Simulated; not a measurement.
# Te3Pt2: one candidate of a structure search, part 2 of 3

The task: take a trial cell of Te3Pt2 to zero force and stress.

DFT PBE, scalar-relativistic, plane waves, PAW.

**4. Another rough relaxation**

The end of the coarse run is made exact in the group found at a tolerance of 0.06 Å and reduced to its primitive cell.

Input file input.yaml:

```yaml
crystal:
  lattice:
    - [4.6231474055, -4.9314095729, 0.0]
    - [4.6231474055, 4.9314095729, 0.0]
    - [0.0, 0.0, 3.083520241]
  atoms:
    - { symbol: Te, position: [0.8528074472, 0.1471925528, 0.0] }
    - { symbol: Te, position: [0.1471925528, 0.8528074472, 0.0] }
    - { symbol: Te, position: [0.5, 0.5, 0.0] }
    - { symbol: Pt, position: [0.0, 0.5, 0.0] }
    - { symbol: Pt, position: [0.5, 0.0, 0.0] }
basis:
  ecutwfc: 420
kpoints:
  mp_grid: { grid: [4, 4, 6] }
hamiltonian:
  xc: pbe
scf:
  occupations: { method: gaussian, width: 0.1 }
  lower_state_search: "off"
output:
  forces: true
  stress: true
  eigenvalues: true
relax:
  adjacent_minimum: "off"
  f_tol: 0.04
  max_steps: 70
  cell: { stress_tol: 0.4 }
```

Launch:

```bash
$ dft run input.yaml --threads 1 --pin off --max-ram 2560MiB --backend cpu --events-out ev --progress --plain --runs-dir out
```

Standard output:

```text
Warning: RAYON_NUM_THREADS=1 ignored (pool sized by the plan → 1); use --threads N
Engine: dft, x86_64-unknown-linux-gnu
Pseudopotentials: kind: paw
Pseudopotential: Te, paw, valence charge 16, recommended cutoff 420 eV (normal), Te.paw
Pseudopotential: Pt, paw, valence charge 18, recommended cutoff 420 eV (normal), Pt.paw
Functional definition: PBE
  parameter kappa = 0.804
  parameter beta = 0.06672455060314922
  exchange = pbe_x(kappa = kappa, mu = beta*pi^2/3)
  correlation = pbe_c(beta = beta)
Crystal: 5 atoms, lattice volume = 140.600 Å³
Basis set: ecut = 420 eV, 2773 PW (Γ), exchange–correlation on 96×96×48 points (8 copies of the dense FFT grid, shifted against one another)
Bands: 51, of which v1, the nominal top of the filled ones, is band 42 counted from 1 (41 counted from 0)
Symmetry: 8 space group operations
Space group: Cmmm (ITA 65), of the structure as read, at distance tolerance 5.2e-5 Å
k-points: 28 of 96
Non-local potential: Te, projectors of the file, l = 0: 2, l = 1: 2, l = 2: 2, l = 3: 2
Non-local potential: Pt, projectors of the file, l = 0: 3, l = 1: 2, l = 2: 2, l = 3: 1
PAW form: soft (Blöchl's): semilocal exchange-correlation on the pseudo side does not see the compensation charge
PAW one-centre angular grid: Te, 590 points (default); XC on 64 Gauss nodes
PAW one-centre angular grid: Pt, 590 points (default); XC on 64 Gauss nodes
Initial density: superposition of atomic densities (neutral atoms: chi_scale 0, normalization atom), corrected by the library's trained network
Initial wavefunctions: pseudopotential atomic-orbital guess
Functional: x = pbe(κ = 0.804, μ = 0.2195149727645171), c = pbe(β = 0.06672455060314922)
SCF iter   1: F=—  HF=-45984.719042 eV  |F-HF|=—  |Δ(HF+E_count)|=         —  Δρ=3.68e-3  dr2=3.35e-2  ethr=1.77e-3  ⟨swp⟩=7.9  Hψ=5865  notcnv=0  defer=5
preconditioner: auto → LDOS  [metal: Δε(μ)=0.039 eV  Ē_g=7.972 eV  σ=0.100 eV  W_gap=0.21  n_scr=38 (ndim 8)  ℏωp=19.3 eV  f_vac=0.067  D(μ)=2.90/eV (n_scr^D=12)  β→1.0]
SCF iter   2: F=—  HF=-45984.713193 eV  |F-HF|=—  |Δ(HF+E_count)|=   5.85e-3  Δρ=1.42e-3  dr2=2.46e-3  ethr=3.99e-5  ⟨swp⟩=2.0  Hψ=2280  notcnv=0  defer=61
SCF iter   3: F=—  HF=-45984.712794 eV  |F-HF|=—  |Δ(HF+E_count)|=   3.98e-4  Δρ=3.85e-4  dr2=2.67e-4  ethr=2.93e-6  ⟨swp⟩=2.4  Hψ=2346  notcnv=0  defer=61
SCF iter   4: F=—  HF=-45984.712755 eV  |F-HF|=—  |Δ(HF+E_count)|=   3.90e-5  Δρ=1.20e-4  dr2=2.52e-5  ethr=3.18e-7  ⟨swp⟩=2.0  Hψ=2418  notcnv=0  defer=61
SCF iter   5: F=—  HF=-45984.712722 eV  |F-HF|=—  |Δ(HF+E_count)|=   3.31e-5  Δρ=2.29e-5  dr2=6.29e-7  ethr=2.99e-8  ⟨swp⟩=2.0  Hψ=1755  notcnv=0  defer=61
SCF iter   6: F=-45984.712723 eV  HF=-45984.712723 eV  |F-HF|=5.26e-9  |Δ(HF+E_count)|=   2.21e-7  Δρ=6.83e-6  dr2=6.24e-8  ethr=1.19e-10  ⟨swp⟩=11.4  Hψ=6910  notcnv=0
SCF 1 converged in 6 iterations: F = -45984.712723 eV  dr2 = 6.24e-8
relax step   1: F+E_penalty+E_count = -45984.71272253 eV  Δ(F+E_penalty+E_count) = +0.000e0 eV  max|allowed force component| = 6.886e-2 eV/Å  Δτ_max = 0.0000 Å  P = -1.016 GPa  Ω = 140.600 Å³  (6 SCF iters, dr2 threshold 1.00e-7 eV, accepted)
Crystal: 5 atoms, lattice volume = 134.861 Å³
Basis set: ecut = 420 eV, 2635 PW (Γ), exchange–correlation on 96×96×48 points (8 copies of the dense FFT grid, shifted against one another)
Initial density: handed on by an earlier stage of this run
Initial wavefunctions: those handed on with the density
iter 1 solved again at ethr=2.34e-5 eV; its pass at ethr=3.10e-3 eV (dr2=1.97e-2 eV) is discarded
SCF iter   1: F=—  HF=-45984.788557 eV  |F-HF|=—  |Δ(HF+E_count)|=         —  Δρ=3.61e-3  dr2=1.83e-2  ethr=2.34e-5  ⟨swp⟩=2.2  Hψ=7612  notcnv=0
preconditioner: auto → LDOS  [metal: Δε(μ)=0.012 eV  Ē_g=8.173 eV  σ=0.100 eV  W_gap=0.07  n_scr=36 (ndim 8)  ℏωp=19.7 eV  f_vac=0.065  D(μ)=3.01/eV (n_scr^D=16)  β→1.0]
SCF iter   2: F=—  HF=-45984.786773 eV  |F-HF|=—  |Δ(HF+E_count)|=   1.78e-3  Δρ=1.36e-3  dr2=2.36e-3  ethr=2.17e-5  ⟨swp⟩=2.0  Hψ=1957  notcnv=0
SCF iter   3: F=—  HF=-45984.786434 eV  |F-HF|=—  |Δ(HF+E_count)|=   3.40e-4  Δρ=7.12e-4  dr2=8.23e-4  ethr=2.81e-6  ⟨swp⟩=2.1  Hψ=2579  notcnv=0
SCF iter   4: F=—  HF=-45984.786261 eV  |F-HF|=—  |Δ(HF+E_count)|=   1.73e-4  Δρ=2.01e-4  dr2=7.82e-5  ethr=9.80e-7  ⟨swp⟩=2.8  Hψ=2546  notcnv=0
SCF iter   5: F=—  HF=-45984.786211 eV  |F-HF|=—  |Δ(HF+E_count)|=   4.95e-5  Δρ=6.06e-5  dr2=8.69e-6  ethr=9.31e-8  ⟨swp⟩=2.1  Hψ=1755  notcnv=0
SCF iter   6: F=—  HF=-45984.786210 eV  |F-HF|=—  |Δ(HF+E_count)|=   1.18e-6  Δρ=1.99e-5  dr2=9.82e-7  ethr=1.03e-8  ⟨swp⟩=2.0  Hψ=2309  notcnv=0
SCF iter   7: F=-45984.786210 eV  HF=-45984.786210 eV  |F-HF|=3.88e-8  |Δ(HF+E_count)|=   1.05e-7  Δρ=4.22e-6  dr2=5.55e-8  ethr=5.95e-10  ⟨swp⟩=7.1  Hψ=5535  notcnv=0
SCF 2 converged in 7 iterations: F = -45984.786210 eV  dr2 = 5.55e-8
relax step   2: F+E_penalty+E_count = -45984.78620992 eV  Δ(F+E_penalty+E_count) = -7.349e-2 eV  max|allowed force component| = 5.967e-3 eV/Å  Δτ_max = 0.0150 Å  P = +2.217 GPa  Ω = 134.861 Å³  energy of the carried Pulay correction = +1.265e-3 eV  (7 SCF iters, dr2 threshold 5.00e-7 eV, accepted)
Crystal: 5 atoms, lattice volume = 139.009 Å³
Basis set: ecut = 420 eV, 2735 PW (Γ), exchange–correlation on 96×96×48 points (8 copies of the dense FFT grid, shifted against one another)
iter 1 solved again at ethr=9.84e-6 eV; its pass at ethr=3.10e-3 eV (dr2=8.26e-3 eV) is discarded
SCF iter   1: F=—  HF=-45984.829108 eV  |F-HF|=—  |Δ(HF+E_count)|=         —  Δρ=2.22e-3  dr2=8.43e-3  ethr=9.84e-6  ⟨swp⟩=2.0  Hψ=7023  notcnv=0
preconditioner: auto → LDOS  [metal: Δε(μ)=0.063 eV  Ē_g=8.057 eV  σ=0.100 eV  W_gap=0.32  n_scr=36 (ndim 8)  ℏωp=19.4 eV  f_vac=0.075  D(μ)=3.02/eV (n_scr^D=16)  β→1.0]
SCF iter   2: F=—  HF=-45984.828492 eV  |F-HF|=—  |Δ(HF+E_count)|=   6.16e-4  Δρ=1.21e-3  dr2=2.00e-3  ethr=9.84e-6  ⟨swp⟩=2.0  Hψ=1955  notcnv=0
SCF iter   3: F=—  HF=-45984.828127 eV  |F-HF|=—  |Δ(HF+E_count)|=   3.65e-4  Δρ=4.85e-4  dr2=4.67e-4  ethr=2.38e-6  ⟨swp⟩=2.0  Hψ=2545  notcnv=0
SCF iter   4: F=—  HF=-45984.828012 eV  |F-HF|=—  |Δ(HF+E_count)|=   1.15e-4  Δρ=1.48e-4  dr2=5.62e-5  ethr=5.56e-7  ⟨swp⟩=2.7  Hψ=2425  notcnv=0
SCF iter   5: F=—  HF=-45984.828004 eV  |F-HF|=—  |Δ(HF+E_count)|=   7.84e-6  Δρ=4.47e-5  dr2=5.07e-6  ethr=6.69e-8  ⟨swp⟩=2.3  Hψ=2005  notcnv=0
SCF iter   6: F=-45984.828003 eV  HF=-45984.828003 eV  |F-HF|=2.46e-7  |Δ(HF+E_count)|=   1.02e-6  Δρ=1.22e-5  dr2=3.50e-7  ethr=5.95e-10  ⟨swp⟩=5.4  Hψ=6558  notcnv=0
SCF 3 converged in 6 iterations: F = -45984.828003 eV  dr2 = 3.50e-7
relax step   3: F+E_penalty+E_count = -45984.82800323 eV  Δ(F+E_penalty+E_count) = -4.179e-2 eV  max|allowed force component| = 2.265e-1 eV/Å  Δτ_max = 0.0242 Å  P = +0.668 GPa  Ω = 139.009 Å³  energy of the carried Pulay correction = +3.456e-4 eV  (6 SCF iters, dr2 threshold 5.00e-7 eV, accepted)
[... 11 lines left out ...]
relax step   4: F+E_penalty+E_count = -45984.85154952 eV  Δ(F+E_penalty+E_count) = -2.355e-2 eV  max|allowed force component| = 2.448e-2 eV/Å  Δτ_max = 0.0197 Å  P = -0.216 GPa  Ω = 141.379 Å³  energy of the carried Pulay correction = -1.677e-4 eV  (6 SCF iters, dr2 threshold 5.00e-7 eV, accepted)
[... 12 lines left out ...]
relax step   5: F+E_penalty+E_count = -45984.87158528 eV  Δ(F+E_penalty+E_count) = -2.004e-2 eV  max|allowed force component| = 2.168e-2 eV/Å  Δτ_max = 0.0177 Å  P = -0.160 GPa  Ω = 144.087 Å³  energy of the carried Pulay correction = -7.439e-4 eV  (7 SCF iters, dr2 threshold 5.00e-7 eV, accepted)
[... 11 lines left out ...]
relax step   6: F+E_penalty+E_count = -45984.88679711 eV  Δ(F+E_penalty+E_count) = -1.521e-2 eV  max|allowed force component| = 8.373e-2 eV/Å  Δτ_max = 0.0396 Å  P = -0.488 GPa  Ω = 145.090 Å³  energy of the carried Pulay correction = -9.546e-4 eV  (6 SCF iters, dr2 threshold 5.00e-7 eV, accepted)
[... 10 lines left out ...]
relax step   7: F+E_penalty+E_count = -45984.88837307 eV  Δ(F+E_penalty+E_count) = -1.576e-3 eV  max|allowed force component| = 3.224e-3 eV/Å  Δτ_max = 0.0075 Å  P = -0.036 GPa  Ω = 143.928 Å³  energy of the carried Pulay correction = -7.104e-4 eV  (5 SCF iters, dr2 threshold 5.00e-7 eV, accepted)
Basis set: ecut = 420 eV, 2801 PW (Γ), exchange–correlation on 96×96×40 points (8 copies of the dense FFT grid, shifted against one another)
Initial wavefunctions: pseudopotential atomic-orbital guess (no wavefunctions were taken with the density)
iter 1 solved again at ethr=3.21e-7 eV; its pass at ethr=3.10e-3 eV (dr2=2.70e-4 eV) is discarded
SCF iter   1: F=—  HF=-45984.889176 eV  |F-HF|=—  |Δ(HF+E_count)|=         —  Δρ=3.83e-4  dr2=1.29e-5  ethr=3.21e-7  ⟨swp⟩=3.8  Hψ=9499  notcnv=0
preconditioner: auto → LDOS  [metal: Δε(μ)=0.067 eV  Ē_g=7.969 eV  σ=0.100 eV  W_gap=0.36  n_scr=36 (ndim 8)  ℏωp=19.1 eV  f_vac=0.076  D(μ)=3.13/eV (n_scr^D=16)  β→1.0]
SCF iter   2: F=—  HF=-45984.891906 eV  |F-HF|=—  |Δ(HF+E_count)|=   2.73e-3  Δρ=5.04e-5  dr2=3.77e-6  ethr=1.53e-8  ⟨swp⟩=2.0  Hψ=2604  notcnv=0
SCF iter   3: F=—  HF=-45984.891905 eV  |F-HF|=—  |Δ(HF+E_count)|=   7.12e-7  Δρ=2.04e-5  dr2=5.25e-7  ethr=4.49e-9  ⟨swp⟩=2.0  Hψ=2602  notcnv=0
SCF iter   4: F=—  HF=-45984.891906 eV  |F-HF|=—  |Δ(HF+E_count)|=   7.72e-7  Δρ=4.52e-6  dr2=2.42e-8  ethr=6.25e-10  ⟨swp⟩=2.7  Hψ=2505  notcnv=0
SCF iter   5: F=-45984.891906 eV  HF=-45984.891906 eV  |F-HF|=1.75e-10  |Δ(HF+E_count)|=   4.55e-8  Δρ=9.99e-7  dr2=1.53e-9  ethr=3.81e-12  ⟨swp⟩=7.1  Hψ=6229  notcnv=0
SCF 8 converged in 5 iterations: F = -45984.891906 eV  dr2 = 1.53e-9
relax step   8: F+E_penalty+E_count = -45984.89190590 eV  Δ(F+E_penalty+E_count) = -3.533e-3 eV  max|allowed force component| = 3.477e-3 eV/Å  Δτ_max = 0.0000 Å  P = +0.030 GPa  Ω = 143.928 Å³  stress off target by 3.53e-1 GPa  SCF on the basis re-selected at this cell (its energy is not comparable with the rows above)  (5 SCF iters)
basis re-selected at this cell: Δ(F+E_penalty+E_count) = -3.533e-3 eV, ΔP = +0.065 GPa vs the last step (what re-selecting the basis moved, of the pressure what is left beyond the Pulay correction that the steps carried, after the strain that the cell walked since its last selection, with what the two solves' SCF thresholds leave and, on support functions, any second-order correction that the steps lacked; it is no measure of the basis error at this ecutwfc). The dense FFT grid was sized anew with the basis: this SCF ran on 48×48×20 points, the steps before it on 48×48×24, so part of this shift can come from that change (see relax.cell in the input reference). This SCF's stress stands 3.53e-1 GPa from its target on what of the cell is left free (relax.cell.stress_tol is 4.00e-1 GPa) and its largest allowed force component is 3.48e-3 eV/Å (relax.f_tol is 4.00e-2 eV/Å): within both
SCF converged after 5 iterations
Free energy (F): -45984.891906 eV
Harris-Foulkes:  -45984.891906 eV  (|F-HF|=1.75e-10)
Internal energy: -45984.876272 eV  (E = F + TS)
E sigma→0 (E₀):  -45984.884089 eV
Entropy (-TS):   -0.015634 eV (-3.127 meV/atom)
Fermi energy:    10.408501 eV
--- Per-component energies (eV) ---
  E_band       = -1415.495732
  E_kinetic    = 1817.947145
  E_local      = -9118.536153  (includes V_loc(G=0)·N_el)
  E_nonlocal   = -528.762412
  E_hartree    = 4524.387690
  E_xc         = -894.165232
  E_vxc        = -914.811436  (∫ρ·V_xc dr)
  E_paw        = -32897.052992  (= ΣΔE_a)
  E_vpaw       = -1720.106820  (= ΣTr[D̂ρ^β])
  E_aug_tail   = -0.000151  (compensation charges beyond the density's cutoff)
  E_ewald      = -8888.694167
  E_smearing   = -0.015634  (= −TS)
  E_closure    = 0.000000  (closes the sum)
  Σ components = -45984.891906   (vs F -45984.891906, Δ=0.00e0)
--- Forces (eV/Å), atoms counted from 1 ---
  atom   1  Te     0.00000000     0.00347744     0.00000000
  atom   2  Te    -0.00000000    -0.00347744    -0.00000000
  atom   3  Te     0.00000000     0.00000000     0.00000000
  atom   4  Pt    -0.00000000     0.00000000     0.00000000
  atom   5  Pt    -0.00000000     0.00000000     0.00000000
  max |Σ_I F_I| component: 3.47e-18 eV/Å
--- Stress (GPa, compression-positive) ---
        0.050852       0.000000      -0.000000
        0.000000       0.352761       0.000000
       -0.000000       0.000000      -0.314630
  P = ⅓ Tr σ = 0.0297 GPa (0.297 kbar)
--- Band table (eV; the first three rows and the last of 28) ---
  k-point 0: bands = ["-87.0492", "-87.0492", "-41.6787", "-41.6775", "-41.1182", "-41.1182", "-41.0630", "-41.0628", "-27.3193", "-27.3068", "-27.1717", "-27.1644", "-27.1338", "-27.1326", "-27.0878", "-27.0840", "-27.0840", "-27.0596", "-26.9161", "-26.7801", "-26.7354", "-26.6652", "-26.6618", "-3.4676", "-2.1977", "-1.7405", "3.7951", "4.4166", "6.1353", "6.4477", "6.4906", "6.7691", "7.7445", "7.9996", "8.0287", "8.5883", "8.6636", "8.7916", "9.0669", "9.7386", "9.8164", "9.8289", "11.6955", "14.1763", "14.6559", "15.3609", "15.4538", "15.5392", "15.7821", "16.6582", "18.0282"]
  k-point 1: bands = ["-87.0479", "-87.0479", "-41.6755", "-41.6744", "-41.1544", "-41.1543", "-41.0598", "-41.0597", "-27.2777", "-27.2647", "-27.1841", "-27.1763", "-27.1460", "-27.1448", "-27.0863", "-27.0829", "-27.0829", "-27.0585", "-26.8746", "-26.7920", "-26.7473", "-26.6637", "-26.6607", "-3.0204", "-1.7434", "-1.2736", "4.1352", "4.7831", "6.4266", "7.0885", "7.1296", "7.2074", "8.0439", "8.0527", "8.1045", "8.1144", "8.7188", "8.7998", "8.8005", "9.3709", "9.3899", "10.1677", "10.6694", "11.9962", "12.4044", "12.5656", "15.3214", "15.6872", "16.4194", "17.0519", "18.3673"]
  k-point 2: bands = ["-87.0452", "-87.0452", "-41.6691", "-41.6680", "-41.2260", "-41.2260", "-41.0536", "-41.0535", "-27.2088", "-27.1999", "-27.1946", "-27.1800", "-27.1704", "-27.1690", "-27.0830", "-27.0807", "-27.0806", "-27.0563", "-26.8158", "-26.7920", "-26.7711", "-26.6597", "-26.6586", "-1.7934", "-0.4483", "0.0527", "4.8010", "5.4844", "5.9550", "6.2211", "6.9283", "7.5910", "7.8491", "8.0855", "8.2813", "8.4610", "8.5606", "8.8900", "9.0026", "9.1623", "9.3347", "9.5450", "9.5492", "9.7910", "11.3692", "13.0691", "15.7415", "15.9422", "16.4345", "17.1435", "17.3013"]
  k-point 27: bands = ["-87.0439", "-87.0438", "-41.6659", "-41.6648", "-41.2617", "-41.2616", "-41.0505", "-41.0504", "-27.2213", "-27.2115", "-27.1819", "-27.1818", "-27.1514", "-27.1413", "-27.0879", "-27.0739", "-27.0712", "-27.0601", "-26.8277", "-26.7830", "-26.7517", "-26.6575", "-26.6564", "-0.1357", "-0.0742", "1.2966", "3.6827", "4.7817", "4.9754", "5.2478", "7.0151", "7.3919", "7.9790", "7.9998", "8.0099", "8.2880", "8.2954", "8.4020", "8.5260", "9.2931", "9.5560", "11.2596", "11.3442", "11.8545", "12.5771", "13.2833", "13.3234", "15.0725", "16.6187", "16.6923", "16.7193"]
--- Relaxed structure (7 steps of the walk, 7 accepted, 1 SCFs on fresh bases) ---
  F+E_penalty+E_count = -45984.89190590 eV   max|allowed force component| = 3.477e-3 eV/Å   (the final SCF, on the basis selected at the relaxed cell)
  cell:  # Å, volume = 143.9280 Å³
    - [4.490150825434615, -5.512590862907882, 4.942900558006737e-33]
    - [4.490150825434615, 5.512590862907882, 1.9403687953151306e-34]
    - [1.4846888154249246e-33, -1.4846888154249246e-33, 2.9073595333701148]
  atoms:
    - { symbol: Te, position: [0.8558849105541645, 0.1441150894458355, -4.7234472505700245e-34] }
    - { symbol: Te, position: [0.1441150894458355, 0.8558849105541645, 6.6362482032802e-35] }
    - { symbol: Te, position: [0.5, 0.5, -2.4885930762300763e-34] }
    - { symbol: Pt, position: [-1.0662364905714475e-67, 0.5, 3.2205322162977452e-34] }
    - { symbol: Pt, position: [0.5, -3.6270890189943515e-68, 3.3278832901743364e-34] }
```

Wall time 4.2 min (1 thread of Intel Xeon at 2.50GHz (Skylake/Cascade Lake), shared host); peak memory 0.51 GiB.

Step by step:

| step | energy from step 1 (eV/cell) | largest force component (eV/Å) | pressure (GPa) | volume (Å³) |
| --- | --- | --- | --- | --- |
| 1 | 0.0000 | 0.0689 | -1.02 | 140.60 |
| 2 | -0.0735 | 0.0060 | 2.22 | 134.86 |
| 3 | -0.1153 | 0.2265 | 0.67 | 139.01 |
| 4 | -0.1388 | 0.0245 | -0.22 | 141.38 |
| 5 | -0.1589 | 0.0217 | -0.16 | 144.09 |
| 6 | -0.1741 | 0.0837 | -0.49 | 145.09 |
| 7 | -0.1757 | 0.0032 | -0.04 | 143.93 |
| 8 | -0.1792 | 0.0035 | 0.03 | 143.93 |

Step 1 is the start. Step 8 repeats the geometry before it on a plane-wave basis chosen anew for that cell, so its energy need not be comparable with the rows above.

Lengths and angles in the start's conventional setting:

|  | before | after | change |
| --- | --- | --- | --- |
| a (Å) | 9.246 | 8.980 | -2.9 % |
| b (Å) | 9.863 | 11.025 | +11.8 % |
| c (Å) | 3.084 | 2.907 | -5.7 % |
| volume (Å³/atom) | 28.12 | 28.79 | +2.4 % |
| shortest distance (Å) | 2.524 | 2.530 | +0.2 % |
| space group (0.01 Å) | Cmmm | Cmmm | same |

The run keeps the 8 symmetry operations of the start, so it could not have lowered the symmetry.

(Part 2 of 3 ends here.)
